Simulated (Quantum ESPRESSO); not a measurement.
# MnSi6 (Pm-3m) in Quantum ESPRESSO: reference runs

How does MnSi6 come out in PBE? The cell is run as given.

Program: Quantum ESPRESSO 7.5. These are calculated values, not measurements. Logs are shortened: lines on timing, memory, paths and dates and some standing lists are left out, and cuts for length are marked.

### Step 1. Starting point

The structure is cubic, space group Pm-3m (No. 221). The conventional cell has a = 4.667 Å, b = 4.667 Å, c = 4.667 Å, α = 90.00°, β = 90.00°, γ = 90.00°. Mn (site symmetry m-3m) has 24 Si at 3.43 Å as nearest neighbours. Si (site symmetry 4mm) is surrounded by 5 Si at 1.86 to 1.99 Å.

The cell was built by a generator and needn't be a form met in nature.

### Step 2. Single point, PBE, collinear spin, ferromagnetic start

File pw.in:

```
&CONTROL
  calculation = 'scf'
  prefix = 'pwscf'
  outdir = './tmp'
  pseudo_dir = './pseudo'
  tprnfor = .true.
  tstress = .true.
  disk_io = 'nowf'
/
&SYSTEM
  ibrav = 0
  nat = 7
  ntyp = 2
  ecutwfc = 65
  ecutrho = 780
  nbnd = 31
  occupations = 'smearing'
  smearing = 'fd'
  degauss = 0.00367493
  nspin = 2
  starting_magnetization(1) = 0.2667
  starting_magnetization(2) = 0
/
&ELECTRONS
  conv_thr = 1.4d-09
  electron_maxstep = 120
  mixing_beta = 0.3
/
ATOMIC_SPECIES
Mn    54.9380 mn_pbe_v1.5.uspp.F.UPF
Si    28.0850 Si.pbe-n-rrkjus_psl.1.0.0.UPF
CELL_PARAMETERS angstrom
   4.6666436900    0.0000000000    0.0000000000
   0.0000000000    4.6666436900    0.0000000000
   0.0000000000    0.0000000000    4.6666436900
ATOMIC_POSITIONS crystal
Mn     0.0000000000    0.0000000000    0.0000000000
Si     0.8011341100    0.5000000000    0.5000000000
Si     0.1988658900    0.5000000000    0.5000000000
Si     0.5000000000    0.5000000000    0.8011341100
Si     0.5000000000    0.5000000000    0.1988658900
Si     0.5000000000    0.1988658900    0.5000000000
Si     0.5000000000    0.8011341100    0.5000000000
K_POINTS automatic
6 6 6 0 0 0
```

Potentials or basis: SSSP 1.3 efficiency PBE.

Started as:

```bash
OMP_NUM_THREADS=1 pw.x -in pw.in > pw.out
```

pw.out:

```text
This program is part of the open-source Quantum ESPRESSO suite
     for quantum simulation of materials; please cite
         "P. Giannozzi et al., J. Phys.:Condens. Matter 21 395502 (2009);
         "P. Giannozzi et al., J. Phys.:Condens. Matter 29 465901 (2017);
         "P. Giannozzi et al., J. Chem. Phys. 152 154105 (2020);
     in publications or presentations arising from this work. More details at

     Message from routine setup:
     using ibrav=0 with symmetry is DISCOURAGED, use correct ibrav instead

     G-vector sticks info
     --------------------
     sticks:   dense  smooth     PW     G-vecs:    dense   smooth      PW
     Sum        4825    1609    473               251991    48501    7521

     Using Slab Decomposition

     bravais-lattice index     =            0
     lattice parameter (alat)  =       8.8187  a.u.
     unit-cell volume          =     685.8206 (a.u.)^3
     number of atoms/cell      =            7
     number of atomic types    =            2
     number of electrons       =        39.00
     number of Kohn-Sham states=           31
     kinetic-energy cutoff     =      65.0000  Ry
     charge density cutoff     =     780.0000  Ry
     scf convergence threshold =      1.4E-09
     mixing beta               =       0.3000
     number of iterations used =            8  plain     mixing
     Exchange-correlation= PBE
                           (   1   4   3   4   0   0   0)

     celldm(1)=   8.818678  celldm(2)=   0.000000  celldm(3)=   0.000000
     celldm(4)=   0.000000  celldm(5)=   0.000000  celldm(6)=   0.000000

     crystal axes: (cart. coord. in units of alat)
               a(1) = (   1.000000   0.000000   0.000000 )
               a(2) = (   0.000000   1.000000   0.000000 )
               a(3) = (   0.000000   0.000000   1.000000 )

     reciprocal axes: (cart. coord. in units 2 pi/alat)
               b(1) = (  1.000000  0.000000  0.000000 )
               b(2) = (  0.000000  1.000000  0.000000 )
               b(3) = (  0.000000  0.000000  1.000000 )

     PseudoPot. # 1 for Mn read from file:
     mn_pbe_v1.5.uspp.F.UPF
     Pseudo is Ultrasoft + core correction, Zval = 15.0
     Generated by new atomic code, or converted to UPF format
     Using radial grid of  859 points,  6 beta functions with:
                l(1) =   0
                l(2) =   0
                l(3) =   1
                l(4) =   1
                l(5) =   2
                l(6) =   2
     Q(r) pseudized with  8 coefficients,  rinner =    0.950   0.950   0.950
                                                       0.950   0.950

     PseudoPot. # 2 for Si read from file:
     Si.pbe-n-rrkjus_psl.1.0.0.UPF
     Pseudo is Ultrasoft + core correction, Zval =  4.0
     Generated using "atomic" code by A. Dal Corso  v.5.1
     Using radial grid of 1141 points,  6 beta functions with:
                l(1) =   0
                l(2) =   0
                l(3) =   1
[... 151 lines left out ...]
     total magnetization       =     4.42 Bohr mag/cell
     absolute magnetization    =     4.76 Bohr mag/cell

     iteration #  9     ecut=    65.00 Ry     beta= 0.30
     Davidson diagonalization with overlap
     c_bands:  1 eigenvalues not converged
     ethr =  6.67E-06,  avg # of iterations =  2.0

     negative rho (up, down):  0.000E+00 1.145E-04

     total energy              =    -277.85060821 Ry
     estimated scf accuracy    <       0.00389624 Ry
[... 112 lines left out ...]
     iteration # 19     ecut=    65.00 Ry     beta= 0.30
     Davidson diagonalization with overlap
     ethr =  2.07E-11,  avg # of iterations =  4.2

     negative rho (up, down):  0.000E+00 1.176E-04

     Magnetic moment per site  (integrated on atomic sphere of radius R)
     atom   1 (R=0.303)  charge= 14.1255  magn=  4.5671
     atom   2 (R=0.164)  charge=  1.1737  magn= -0.0032
     atom   3 (R=0.164)  charge=  1.1737  magn= -0.0032
     atom   4 (R=0.164)  charge=  1.1737  magn= -0.0032
     atom   5 (R=0.164)  charge=  1.1737  magn= -0.0032
     atom   6 (R=0.164)  charge=  1.1737  magn= -0.0032
     atom   7 (R=0.164)  charge=  1.1737  magn= -0.0032

     End of self-consistent calculation

 ------ SPIN UP ------------

          k = 0.0000 0.0000 0.0000 (  6043 PWs)   bands (ev):

   -71.2797 -40.0142 -40.0142 -40.0142  -7.3072   0.7073   0.7073   0.7073
     1.5079   2.0004   2.0004   6.8183   6.8183   6.8183   7.6868   7.6868
     8.1497   8.1497   8.1497  10.0795  10.0795  10.0795  10.1918  10.9738
    10.9738  10.9738  14.2855  14.2855  16.0479  16.0579  18.8112
[... 122 lines left out ...]
   -71.2797 -40.0143 -40.0143 -40.0143  -6.5667  -1.3552  -1.3552  -0.9221
     3.8503   4.2654   4.2654   5.4285   6.5088   6.5088   7.7578   7.7606
     7.7923   7.8154   7.8154   8.7739   9.9429  12.2162  12.2162  13.0415
    13.9239  14.0012  14.0595  14.2997  14.2997  15.1975  15.6437

          k =-0.5000-0.5000-0.5000 (  6008 PWs)   bands (ev):

   -71.2797 -40.0143 -40.0143 -40.0143  -6.4922  -1.2992  -1.2992  -1.2992
     3.9769   3.9769   3.9769   6.5199   6.5199   6.5199   7.7661   7.7661
     7.8083   7.8083   7.8083   8.3239   9.4702  13.2826  13.2826  13.9937
    13.9937  13.9937  14.1358  14.1358  14.1358  14.8080  14.8080

 ------ SPIN DOWN ----------

          k = 0.0000 0.0000 0.0000 (  6043 PWs)   bands (ev):

   -66.4782 -35.3169 -35.3169 -35.3169  -7.3337   0.6915   0.6915   0.6915
     1.5135   1.9657   1.9657   7.1117   7.1117   7.1117   9.9987   9.9987
     9.9987  11.0994  11.0994  11.0994  11.1367  11.3114  11.3114  11.7779
    11.7779  11.7779  14.7942  14.7942  16.0212  16.3961  19.8271
[... 122 lines left out ...]
   -66.4782 -35.3171 -35.3171 -35.3170  -6.5924  -1.3838  -1.3838  -0.9489
     3.8778   4.2716   4.2716   5.4158   6.4948   6.4948   9.6037   9.7957
    11.4774  11.4774  11.7776  11.8005  11.8034  12.4819  12.4819  13.0003
    13.9801  14.0263  14.3298  14.4182  14.4182  15.1432  15.7474

          k =-0.5000-0.5000-0.5000 (  6008 PWs)   bands (ev):

   -66.4782 -35.3171 -35.3171 -35.3171  -6.5177  -1.3269  -1.3269  -1.3269
     3.9689   3.9689   3.9689   6.5162   6.5162   6.5162   9.1892   9.4079
    11.6945  11.6945  11.6945  11.8475  11.8475  13.2473  13.2473  13.9115
    13.9115  13.9115  14.4100  14.4100  14.4101  14.7460  14.7460

     the Fermi energy is    10.9120 ev

!    total energy              =    -277.85043304 Ry
     estimated scf accuracy    <          2.5E-10 Ry
     smearing contrib. (-TS)   =      -0.00276824 Ry
     internal energy E=F+TS    =    -277.84766480 Ry

     The total energy is F=E-TS. E is the sum of the following terms:
     one-electron contribution =    -137.00810216 Ry
     hartree contribution      =      87.27810530 Ry
     xc contribution           =     -65.97173206 Ry
     ewald contribution        =    -162.14593587 Ry

     total magnetization       =     4.48 Bohr mag/cell
     absolute magnetization    =     4.85 Bohr mag/cell

     convergence has been achieved in  19 iterations

     negative rho (up, down):  0.000E+00 1.176E-04

     Forces acting on atoms (cartesian axes, Ry/au):

     atom    1 type  1   force =     0.00000000    0.00000000    0.00000000
     atom    2 type  2   force =     0.23927884    0.00000000    0.00000000
     atom    3 type  2   force =    -0.23927884   -0.00000000    0.00000000
     atom    4 type  2   force =     0.00000000    0.00000000    0.23927884
     atom    5 type  2   force =     0.00000000    0.00000000   -0.23927884
     atom    6 type  2   force =     0.00000000   -0.23927884   -0.00000000
     atom    7 type  2   force =     0.00000000    0.23927884    0.00000000

     Total force =     0.586111     Total SCF correction =     0.000014

     Computing stress (Cartesian axis) and pressure

     negative rho (up, down):  0.000E+00 1.176E-04
          total   stress  (Ry/bohr**3)                   (kbar)     P=     1068.89
   0.00726619   0.00000000   0.00000000         1068.89        0.00        0.00
   0.00000000   0.00726619   0.00000000            0.00     1068.89        0.00
   0.00000000   0.00000000   0.00726619            0.00        0.00     1068.89

=------------------------------------------------------------------------------=
   JOB DONE.
=------------------------------------------------------------------------------=
```

Run time: 4.7 min. Hardware: 1 thread of Intel Xeon Platinum 8488C (Sapphire Rapids), shared host; peak memory 1.1 GiB.

Results:

```yaml
Free_energy: -3780.3477 eV
Pressure: 106.9 GPa
Largest_force: 6.152 eV/Å
Band_gap_on_the_k_mesh: none (metal or under the smearing width)
Net_moment: 4.48 μB per cell
Absolute_moment: 4.85 μB per cell
Site_moments: Mn +4.57; Si -0.00 μB
Valence_electrons_inside_the_program's_atomic_spheres: Mn 14.13; Si 1.17
```

Forces on the atoms (eV/Å):
```
Mn   0.000  0.000  0.000
Si   6.152  0.000  0.000
Si  -6.152  0.000  0.000
Si   0.000  0.000  6.152
Si   0.000  0.000 -6.152
Si   0.000 -6.152  0.000
Si   0.000  6.152  0.000
```

Caveat: the pressure on the cell as given is tens of GPa; forces of over 1 eV/Å show positions far from the minimum, so gaps and moduli don't describe the material at rest.
